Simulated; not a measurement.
# Cu2Cl: a trial structure relaxed, part 2 of 2

Aim: relax Cu2Cl from this start, anti-fluorite type (Fm-3m, No. 225), and see where it ends.

DFT PBE, scalar-relativistic, plane waves, PAW. Earlier steps stand in the parts before.

## Step 3: The relaxation

input.yaml reads:

```yaml
crystal:
  lattice:
    - [0.0, 2.9312357412, 2.9312357412]
    - [2.9312357412, 0.0, 2.9312357412]
    - [2.9312357412, 2.9312357412, 0.0]
  atoms:
    - { symbol: Cu, position: [0.25, 0.25, 0.25] }
    - { symbol: Cu, position: [0.75, 0.75, 0.75] }
    - { symbol: Cl, position: [0.0, 0.0, 0.0] }
basis:
  ecutwfc: 420
kpoints:
  mp_grid: { grid: [14, 14, 14] }
hamiltonian:
  xc: pbe
scf:
  occupations: { method: gaussian, width: 0.1 }
output:
  forces: true
  stress: true
  eigenvalues: true
relax:
  adjacent_minimum: "off"
  f_tol: 0.01
  max_steps: 80
  cell: { stress_tol: 0.05 }
```

Launch:

```sh
dft run input.yaml --threads 1 --pin off --max-ram 2560MiB --backend cpu --events-out ev --progress --plain --runs-dir out
```

The program printed:

```text
Warning: RAYON_NUM_THREADS=1 ignored (pool sized by the plan → 1); use --threads N
Engine: dft, aarch64-unknown-linux-gnu
Pseudopotentials: kind: paw
Pseudopotential: Cu, paw, valence charge 19, recommended cutoff 420 eV (normal), Cu.paw
Pseudopotential: Cl, paw, valence charge 7, recommended cutoff 420 eV (normal), Cl.paw
Functional definition: PBE
  parameter kappa = 0.804
  parameter beta = 0.06672455060314922
  exchange = pbe_x(kappa = kappa, mu = beta*pi^2/3)
  correlation = pbe_c(beta = beta)
Crystal: 3 atoms, lattice volume = 50.371 Å³
Basis set: ecut = 420 eV, 941 PW (Γ), exchange–correlation on 60×60×60 points (8 copies of the dense FFT grid, shifted against one another)
Bands: 27, of which v1, the nominal top of the filled ones, is band 23 counted from 1 (22 counted from 0)
Symmetry: 48 space group operations
Space group: Fm-3m (ITA 225), of the structure as read, at distance tolerance 3.7e-5 Å
k-points: 104 of 2744
Non-local potential: Cu, projectors of the file, l = 0: 3, l = 1: 2, l = 2: 3, l = 3: 1
Non-local potential: Cl, projectors of the file, l = 0: 2, l = 1: 2, l = 2: 2
PAW form: soft (Blöchl's): semilocal exchange-correlation on the pseudo side does not see the compensation charge
PAW one-centre angular grid: Cu, 590 points (default); XC on 64 Gauss nodes
PAW one-centre angular grid: Cl, 110 points (default); XC on 64 Gauss nodes
Initial density: superposition of atomic densities (neutral atoms: chi_scale 0, normalization atom), corrected by the library's trained network
Initial wavefunctions: pseudopotential atomic-orbital guess
Functional: x = pbe(κ = 0.804, μ = 0.2195149727645171), c = pbe(β = 0.06672455060314922)
SCF iter   1: F=—  HF=-14328.329113 eV  |F-HF|=—  |Δ(HF+E_count)|=         —  Δρ=4.58e-3  dr2=1.65e-2  ethr=1.77e-3  ⟨swp⟩=5.1  Hψ=10712  notcnv=0
preconditioner: auto → Kerker (q_TF=auto, 2.678 Å⁻¹)  [metal: Δε(μ)=0.005 eV  Ē_g=8.197 eV  σ=0.100 eV  W_gap=0.03  n_scr=14 (ndim 8)  ℏωp=28.2 eV  f_vac=0.062  D(μ)=0.84/eV (n_scr^D=0)]
SCF iter   2: F=—  HF=-14328.325559 eV  |F-HF|=—  |Δ(HF+E_count)|=   3.55e-3  Δρ=3.03e-3  dr2=3.35e-3  ethr=3.68e-5  ⟨swp⟩=2.0  Hψ=4625  notcnv=0
SCF iter   3: F=—  HF=-14328.324960 eV  |F-HF|=—  |Δ(HF+E_count)|=   5.99e-4  Δρ=2.01e-3  dr2=2.51e-3  ethr=7.44e-6  ⟨swp⟩=2.7  Hψ=5109  notcnv=0
SCF iter   4: F=—  HF=-14328.324476 eV  |F-HF|=—  |Δ(HF+E_count)|=   4.84e-4  Δρ=7.75e-4  dr2=1.77e-4  ethr=5.57e-6  ⟨swp⟩=2.0  Hψ=3972  notcnv=0
SCF iter   5: F=—  HF=-14328.324552 eV  |F-HF|=—  |Δ(HF+E_count)|=   7.62e-5  Δρ=1.27e-4  dr2=9.81e-6  ethr=3.94e-7  ⟨swp⟩=2.0  Hψ=4112  notcnv=0
SCF iter   6: F=—  HF=-14328.324574 eV  |F-HF|=—  |Δ(HF+E_count)|=   2.14e-5  Δρ=1.02e-4  dr2=6.43e-6  ethr=2.18e-8  ⟨swp⟩=2.0  Hψ=3804  notcnv=0
SCF iter   7: F=—  HF=-14328.324577 eV  |F-HF|=—  |Δ(HF+E_count)|=   3.29e-6  Δρ=4.95e-5  dr2=1.52e-6  ethr=1.43e-8  ⟨swp⟩=2.0  Hψ=3081  notcnv=0
SCF iter   8: F=-14328.324578 eV  HF=-14328.324578 eV  |F-HF|=4.71e-8  |Δ(HF+E_count)|=   1.13e-6  Δρ=1.14e-5  dr2=9.97e-8  ethr=2.22e-10  ⟨swp⟩=4.2  Hψ=11937  notcnv=0
the search or the solves at the SCF's close seem to have found levels that the self-consistency loop had missed (the run counts 1). By its estimate they hold under 1e-12 electrons; where the run keeps them, the occupations were computed again with them
SCF 1 converged in 8 iterations: F = -14328.324578 eV  dr2 = 9.97e-8
relax step   1: F+E_penalty+E_count = -14328.32457808 eV  Δ(F+E_penalty+E_count) = +0.000e0 eV  max|allowed force component| = 7.710e-17 eV/Å  Δτ_max = 0.0000 Å  P = +1.846 GPa  Ω = 50.371 Å³  (8 SCF iters, dr2 threshold 1.00e-7 eV, accepted)
Crystal: 3 atoms, lattice volume = 51.184 Å³
Basis set: ecut = 420 eV, 965 PW (Γ), exchange–correlation on 60×60×60 points (8 copies of the dense FFT grid, shifted against one another)
Initial density: handed on by an earlier stage of this run
Initial wavefunctions: those handed on with the density
iter 1 solved again at ethr=3.31e-6 eV; its pass at ethr=3.10e-3 eV (dr2=1.49e-3 eV) is discarded
SCF iter   1: F=—  HF=-14328.331471 eV  |F-HF|=—  |Δ(HF+E_count)|=         —  Δρ=1.96e-3  dr2=1.19e-3  ethr=3.31e-6  ⟨swp⟩=2.0  Hψ=12981  notcnv=0
preconditioner: auto → Kerker (q_TF=auto, 2.670 Å⁻¹)  [metal: Δε(μ)=0.106 eV  Ē_g=8.164 eV  σ=0.100 eV  W_gap=0.43  n_scr=14 (ndim 8)  ℏωp=28.0 eV  f_vac=0.062  D(μ)=0.85/eV (n_scr^D=0)]
SCF iter   2: F=—  HF=-14328.331337 eV  |F-HF|=—  |Δ(HF+E_count)|=   1.34e-4  Δρ=7.72e-4  dr2=2.32e-4  ethr=2.65e-6  ⟨swp⟩=2.2  Hψ=4371  notcnv=0
SCF iter   3: F=—  HF=-14328.331228 eV  |F-HF|=—  |Δ(HF+E_count)|=   1.09e-4  Δρ=5.44e-4  dr2=1.26e-4  ethr=5.16e-7  ⟨swp⟩=2.1  Hψ=4914  notcnv=0
SCF iter   4: F=—  HF=-14328.331207 eV  |F-HF|=—  |Δ(HF+E_count)|=   2.08e-5  Δρ=1.33e-4  dr2=1.45e-5  ethr=2.79e-7  ⟨swp⟩=2.3  Hψ=4229  notcnv=0
SCF iter   5: F=—  HF=-14328.331206 eV  |F-HF|=—  |Δ(HF+E_count)|=   1.19e-6  Δρ=3.74e-5  dr2=1.36e-6  ethr=3.23e-8  ⟨swp⟩=2.4  Hψ=4284  notcnv=0
SCF iter   6: F=—  HF=-14328.331206 eV  |F-HF|=—  |Δ(HF+E_count)|=   9.10e-8  Δρ=2.70e-5  dr2=3.72e-7  ethr=6.67e-10  ⟨swp⟩=5.0  Hψ=11297  notcnv=0
SCF iter   7: F=-14328.331206 eV  HF=-14328.331206 eV  |F-HF|=2.03e-8  |Δ(HF+E_count)|=   8.47e-8  Δρ=5.94e-6  dr2=2.66e-8  ethr=6.67e-10  ⟨swp⟩=4.2  Hψ=8967  notcnv=0
SCF 2 converged in 7 iterations: F = -14328.331206 eV  dr2 = 2.66e-8
relax step   2: F+E_penalty+E_count = -14328.33120585 eV  Δ(F+E_penalty+E_count) = -6.628e-3 eV  max|allowed force component| = 2.097e-16 eV/Å  Δτ_max = 0.0000 Å  P = +0.921 GPa  Ω = 51.184 Å³  energy of the carried Pulay correction = -3.536e-4 eV  (7 SCF iters, dr2 threshold 3.00e-7 eV, accepted)
Crystal: 3 atoms, lattice volume = 52.019 Å³
iter 1 solved again at ethr=3.15e-6 eV; its pass at ethr=3.10e-3 eV (dr2=1.42e-3 eV) is discarded
SCF iter   1: F=—  HF=-14328.333618 eV  |F-HF|=—  |Δ(HF+E_count)|=         —  Δρ=1.92e-3  dr2=1.18e-3  ethr=3.15e-6  ⟨swp⟩=1.9  Hψ=13092  notcnv=0
preconditioner: auto → Kerker (q_TF=auto, 2.663 Å⁻¹)  [metal: Δε(μ)=0.001 eV  Ē_g=8.076 eV  σ=0.100 eV  W_gap=0.01  n_scr=14 (ndim 8)  ℏωp=27.7 eV  f_vac=0.062  D(μ)=0.85/eV (n_scr^D=0)]
SCF iter   2: F=—  HF=-14328.333484 eV  |F-HF|=—  |Δ(HF+E_count)|=   1.34e-4  Δρ=7.57e-4  dr2=2.42e-4  ethr=2.62e-6  ⟨swp⟩=2.2  Hψ=4395  notcnv=0
SCF iter   3: F=—  HF=-14328.333379 eV  |F-HF|=—  |Δ(HF+E_count)|=   1.05e-4  Δρ=5.48e-4  dr2=1.33e-4  ethr=5.37e-7  ⟨swp⟩=2.2  Hψ=4916  notcnv=0
SCF iter   4: F=—  HF=-14328.333358 eV  |F-HF|=—  |Δ(HF+E_count)|=   2.15e-5  Δρ=1.43e-4  dr2=1.74e-5  ethr=2.96e-7  ⟨swp⟩=2.1  Hψ=4197  notcnv=0
SCF iter   5: F=—  HF=-14328.333356 eV  |F-HF|=—  |Δ(HF+E_count)|=   1.85e-6  Δρ=3.85e-5  dr2=1.59e-6  ethr=3.86e-8  ⟨swp⟩=2.6  Hψ=4379  notcnv=0
SCF iter   6: F=—  HF=-14328.333356 eV  |F-HF|=—  |Δ(HF+E_count)|=   4.32e-8  Δρ=2.90e-5  dr2=4.39e-7  ethr=3.53e-9  ⟨swp⟩=2.4  Hψ=4055  notcnv=0
SCF iter   7: F=-14328.333356 eV  HF=-14328.333356 eV  |F-HF|=2.49e-8  |Δ(HF+E_count)|=   1.18e-7  Δρ=6.53e-6  dr2=2.98e-8  ethr=6.67e-10  ⟨swp⟩=4.0  Hψ=9041  notcnv=0
SCF 3 converged in 7 iterations: F = -14328.333356 eV  dr2 = 2.98e-8
relax step   3: F+E_penalty+E_count = -14328.33335600 eV  Δ(F+E_penalty+E_count) = -2.150e-3 eV  max|allowed force component| = 6.630e-17 eV/Å  Δτ_max = 0.0000 Å  P = +0.056 GPa  Ω = 52.019 Å³  energy of the carried Pulay correction = -7.108e-4 eV  (7 SCF iters, dr2 threshold 3.00e-7 eV, accepted)
Crystal: 3 atoms, lattice volume = 52.074 Å³
iter 1 solved again at ethr=1.42e-8 eV; its pass at ethr=3.10e-3 eV (dr2=6.41e-6 eV) is discarded
SCF iter   1: F=—  HF=-14328.333336 eV  |F-HF|=—  |Δ(HF+E_count)|=         —  Δρ=1.21e-4  dr2=4.96e-6  ethr=1.42e-8  ⟨swp⟩=2.0  Hψ=12914  notcnv=0
preconditioner: auto → Kerker (q_TF=auto, 2.663 Å⁻¹)  [metal: Δε(μ)=0.001 eV  Ē_g=8.060 eV  σ=0.100 eV  W_gap=0.01  n_scr=14 (ndim 8)  ℏωp=27.7 eV  f_vac=0.062  D(μ)=0.85/eV (n_scr^D=0)]
SCF iter   2: F=—  HF=-14328.333343 eV  |F-HF|=—  |Δ(HF+E_count)|=   7.34e-6  Δρ=5.16e-5  dr2=1.13e-6  ethr=1.10e-8  ⟨swp⟩=2.3  Hψ=4631  notcnv=0
SCF iter   3: F=—  HF=-14328.333343 eV  |F-HF|=—  |Δ(HF+E_count)|=   4.24e-7  Δρ=3.26e-5  dr2=5.69e-7  ethr=2.51e-9  ⟨swp⟩=2.6  Hψ=4942  notcnv=0
SCF iter   4: F=—  HF=-14328.333342 eV  |F-HF|=—  |Δ(HF+E_count)|=   1.22e-7  Δρ=8.86e-6  dr2=8.74e-8  ethr=1.26e-9  ⟨swp⟩=2.1  Hψ=4195  notcnv=0
SCF iter   5: F=—  HF=-14328.333342 eV  |F-HF|=—  |Δ(HF+E_count)|=  6.75e-10  Δρ=2.67e-6  dr2=8.39e-9  ethr=1.94e-10  ⟨swp⟩=2.4  Hψ=4269  notcnv=0
SCF iter   6: F=-14328.333342 eV  HF=-14328.333342 eV  |F-HF|=2.18e-10  |Δ(HF+E_count)|=   2.04e-9  Δρ=2.48e-6  dr2=2.96e-9  ethr=1.77e-11  ⟨swp⟩=4.0  Hψ=9152  notcnv=0
SCF 4 converged in 6 iterations: F = -14328.333342 eV  dr2 = 2.96e-9
relax step   4: F+E_penalty+E_count = -14328.33334249 eV  Δ(F+E_penalty+E_count) = +1.350e-5 eV  max|allowed force component| = 1.156e-16 eV/Å  Δτ_max = 0.0000 Å  P = +0.002 GPa  Ω = 52.074 Å³  energy of the carried Pulay correction = -7.344e-4 eV  (6 SCF iters, dr2 threshold 7.98e-9 eV, accepted)
Initial wavefunctions: pseudopotential atomic-orbital guess (no wavefunctions were taken with the density)
iter 1 solved again at ethr=7.27e-8 eV; its pass at ethr=3.10e-3 eV (dr2=3.27e-5 eV) is discarded
SCF iter   1: F=—  HF=-14328.331428 eV  |F-HF|=—  |Δ(HF+E_count)|=         —  Δρ=6.44e-4  dr2=6.41e-6  ethr=7.27e-8  ⟨swp⟩=3.0  Hψ=18173  notcnv=0
preconditioner: auto → Kerker (q_TF=auto, 2.663 Å⁻¹)  [metal: Δε(μ)=0.006 eV  Ē_g=8.059 eV  σ=0.100 eV  W_gap=0.03  n_scr=14 (ndim 8)  ℏωp=27.7 eV  f_vac=0.062  D(μ)=0.85/eV (n_scr^D=0)]
SCF iter   2: F=—  HF=-14328.333376 eV  |F-HF|=—  |Δ(HF+E_count)|=   1.95e-3  Δρ=3.29e-4  dr2=1.75e-6  ethr=1.43e-8  ⟨swp⟩=2.0  Hψ=4127  notcnv=0
SCF iter   3: F=—  HF=-14328.334014 eV  |F-HF|=—  |Δ(HF+E_count)|=   6.37e-4  Δρ=4.15e-5  dr2=3.28e-7  ethr=3.89e-9  ⟨swp⟩=2.0  Hψ=4162  notcnv=0
SCF iter   4: F=—  HF=-14328.334015 eV  |F-HF|=—  |Δ(HF+E_count)|=   1.13e-6  Δρ=1.92e-5  dr2=5.85e-8  ethr=7.29e-10  ⟨swp⟩=2.1  Hψ=4682  notcnv=0
SCF iter   5: F=—  HF=-14328.334016 eV  |F-HF|=—  |Δ(HF+E_count)|=   1.13e-6  Δρ=5.85e-6  dr2=7.06e-9  ethr=1.30e-10  ⟨swp⟩=2.0  Hψ=3888  notcnv=0
SCF iter   6: F=—  HF=-14328.334016 eV  |F-HF|=—  |Δ(HF+E_count)|=   1.11e-7  Δρ=3.15e-6  dr2=5.20e-9  ethr=1.57e-11  ⟨swp⟩=2.5  Hψ=4004  notcnv=0
SCF iter   7: F=—  HF=-14328.334016 eV  |F-HF|=—  |Δ(HF+E_count)|=   7.50e-9  Δρ=1.86e-6  dr2=2.63e-9  ethr=1.16e-11  ⟨swp⟩=1.0  Hψ=2808  notcnv=0
SCF iter   8: F=—  HF=-14328.334016 eV  |F-HF|=—  |Δ(HF+E_count)|=  7.79e-10  Δρ=2.71e-7  dr2=5.08e-11  ethr=5.85e-12  ⟨swp⟩=2.0  Hψ=4034  notcnv=0
SCF iter   9: F=-14328.334016 eV  HF=-14328.334016 eV  |F-HF|=0.00e0  |Δ(HF+E_count)|=  2.36e-11  Δρ=5.02e-8  dr2=9.32e-13  ethr=1.00e-12  ⟨swp⟩=5.3  Hψ=11620  notcnv=0
SCF 5 converged in 9 iterations: F = -14328.334016 eV  dr2 = 9.32e-13
relax step   5: F+E_penalty+E_count = -14328.33401590 eV  Δ(F+E_penalty+E_count) = -6.734e-4 eV  max|allowed force component| = 1.326e-16 eV/Å  Δτ_max = 0.0000 Å  P = -0.011 GPa  Ω = 52.074 Å³  stress off target by 1.08e-2 GPa  SCF on the basis re-selected at this cell (its energy is not comparable with the rows above)  (9 SCF iters)
basis re-selected at this cell: Δ(F+E_penalty+E_count) = -6.734e-4 eV, ΔP = -0.013 GPa vs the last step (what re-selecting the basis moved, of the pressure what is left beyond the Pulay correction that the steps carried, after the strain that the cell walked since its last selection, with what the two solves' SCF thresholds leave and, on support functions, any second-order correction that the steps lacked; it is no measure of the basis error at this ecutwfc). This SCF's stress stands 1.08e-2 GPa from its target on what of the cell is left free (relax.cell.stress_tol is 5.00e-2 GPa) and its largest allowed force component is 1.33e-16 eV/Å (relax.f_tol is 1.00e-2 eV/Å): within both
SCF converged after 9 iterations
Free energy (F): -14328.334016 eV
Harris-Foulkes:  -14328.334016 eV  (|F-HF|=0.00e0)
Internal energy: -14328.329752 eV  (E = F + TS)
E sigma→0 (E₀):  -14328.331884 eV
Entropy (-TS):   -0.004263 eV (-1.421 meV/atom)
Fermi energy:    10.388021 eV
--- Per-component energies (eV) ---
  E_band       = -947.305887
  E_kinetic    = 760.874864
  E_local      = -10483.690576  (includes V_loc(G=0)·N_el)
  E_nonlocal   = 836.543635
  E_hartree    = 4615.698358
  E_xc         = -280.970455
  E_vxc        = -346.087038  (∫ρ·V_xc dr)
  E_paw        = -4009.515477  (= ΣΔE_a)
  E_vpaw       = -946.344031  (= ΣTr[D̂ρ^β])
  E_aug_tail   = 0.000632  (compensation charges beyond the density's cutoff)
  E_ewald      = -5767.270733
  E_smearing   = -0.004263  (= −TS)
  E_closure    = -0.000000  (closes the sum)
  Σ components = -14328.334016   (vs F -14328.334016, Δ=0.00e0)
--- Forces (eV/Å), atoms counted from 1 ---
  atom   1  Cu    -0.00000000     0.00000000    -0.00000000
  atom   2  Cu    -0.00000000    -0.00000000     0.00000000
  atom   3  Cl    -0.00000000    -0.00000000    -0.00000000
  max |Σ_I F_I| component: 1.11e-16 eV/Å
--- Stress (GPa, compression-positive) ---
       -0.010788      -0.000000       0.000000
       -0.000000      -0.010788      -0.000000
        0.000000      -0.000000      -0.010788
  P = ⅓ Tr σ = -0.0108 GPa (-0.108 kbar)
--- Band table (eV; the first three rows and the last of 104) ---
  k-point 0: bands = ["-101.9475", "-101.9460", "-59.3624", "-59.3624", "-59.3624", "-59.3547", "-59.3547", "-59.3547", "-7.7194", "3.9011", "3.9011", "3.9011", "7.0200", "7.0458", "7.0458", "8.1141", "8.1141", "8.1141", "8.4369", "8.4369", "8.7629", "8.7629", "8.7629", "13.4330", "13.4330", "13.4330", "16.9233"]
  k-point 1: bands = ["-101.9475", "-101.9461", "-59.3624", "-59.3623", "-59.3623", "-59.3549", "-59.3548", "-59.3548", "-7.7068", "3.7860", "3.9017", "3.9017", "7.0589", "7.0589", "7.1744", "8.0794", "8.0982", "8.0982", "8.4111", "8.4111", "8.7566", "8.7566", "8.7651", "13.1999", "13.5208", "13.5208", "17.2760"]
  k-point 2: bands = ["-101.9474", "-101.9462", "-59.3621", "-59.3621", "-59.3621", "-59.3552", "-59.3551", "-59.3551", "-7.6709", "3.5078", "3.9035", "3.9035", "7.0982", "7.0982", "7.5481", "7.9899", "8.0518", "8.0518", "8.3373", "8.3373", "8.7450", "8.7450", "8.7672", "12.7509", "13.7555", "13.7555", "17.9082"]
  k-point 103: bands = ["-101.9469", "-101.9468", "-59.3637", "-59.3635", "-59.3597", "-59.3577", "-59.3539", "-59.3537", "-7.3644", "2.8314", "3.1404", "3.7349", "7.2433", "7.2834", "7.3276", "7.7670", "7.8325", "7.8733", "7.9209", "8.0527", "8.3972", "8.4186", "12.4156", "12.5621", "12.8445", "13.7988", "17.5542"]
--- Relaxed structure (4 steps of the walk, 4 accepted, 1 SCFs on fresh bases) ---
  F+E_penalty+E_count = -14328.33401590 eV   max|allowed force component| = 1.326e-16 eV/Å   (the final SCF, on the basis selected at the relaxed cell)
  cell:  # Å, volume = 52.0741 Å³
    - [-5.254602408923588e-35, 2.963901748679923, 2.963901748679923]
    - [2.963901748679923, 9.904129388940802e-34, 2.963901748679923]
    - [2.963901748679923, 2.963901748679923, -9.935975464146402e-34]
  atoms:
    - { symbol: Cu, position: [0.25, 0.25, 0.25] }
    - { symbol: Cu, position: [0.75, 0.75, 0.75] }
    - { symbol: Cl, position: [1.0209166578330525e-34, 1.835368606093164e-34, 5.463900325162372e-35] }
```

Wall time 32 s (1 thread of Arm Neoverse V2, shared host); peak memory 0.4 GiB.

The steps of the relaxation:

| step | E - E(step 1) (eV/cell) | largest force component (eV/Å) | pressure (GPa) | volume (Å³) |
| --- | --- | --- | --- | --- |
| 1 | 0.0000 | 0.0000 | 1.85 | 50.37 |
| 2 | -0.0066 | 0.0000 | 0.92 | 51.18 |
| 3 | -0.0088 | 0.0000 | 0.06 | 52.02 |
| 4 | -0.0088 | 0.0000 | 0.00 | 52.07 |
| 5 | -0.0094 | 0.0000 | -0.01 | 52.07 |

Step 1 is the start. Step 5 repeats the geometry before it on a plane-wave basis chosen anew for that cell, so its energy need not be comparable with the rows above.

Lengths and angles in the start's conventional setting:

|  | before | after | change |
| --- | --- | --- | --- |
| a (Å) | 5.862 | 5.928 | +1.1 % |
| b (Å) | 5.862 | 5.928 | +1.1 % |
| c (Å) | 5.862 | 5.928 | +1.1 % |
| volume (Å³/atom) | 16.79 | 17.36 | +3.4 % |
| shortest distance (Å) | 2.539 | 2.567 | +1.1 % |
| space group (0.01 Å) | Fm-3m | Fm-3m | same |

The run keeps the 48 symmetry operations of the start, so it could not have lowered the symmetry.

## Step 4: Results

What follows sums up all 2 parts. Changes of volume or cell count from the first structure of part 1.

Formation energies count from the elements, computed with the same settings in runs not shown here.

```
                          quantity                                                                      value
               cell (conventional)  a = 5.928 Å, b = 5.928 Å, c = 5.928 Å, α = 90.00°, β = 90.00°, γ = 90.00°
                       space group                                                            Fm-3m (No. 225)
                            volume                                                              17.36 Å³/atom
                   gap on the mesh                                                               none (metal)
formation energy from the elements                                                             +0.487 eV/atom
```

**Reading.** The space group stayed Fm-3m, and from the first guess the volume went from 16.79 to 17.36 Å³/atom. The formation energy of +0.49 eV/atom is positive, so the elements lie lower than this structure; another structure of the compound can lie lower. A spin-polarised run here lost its starting moments, which speaks against magnetism, though one start doesn't rule it out.
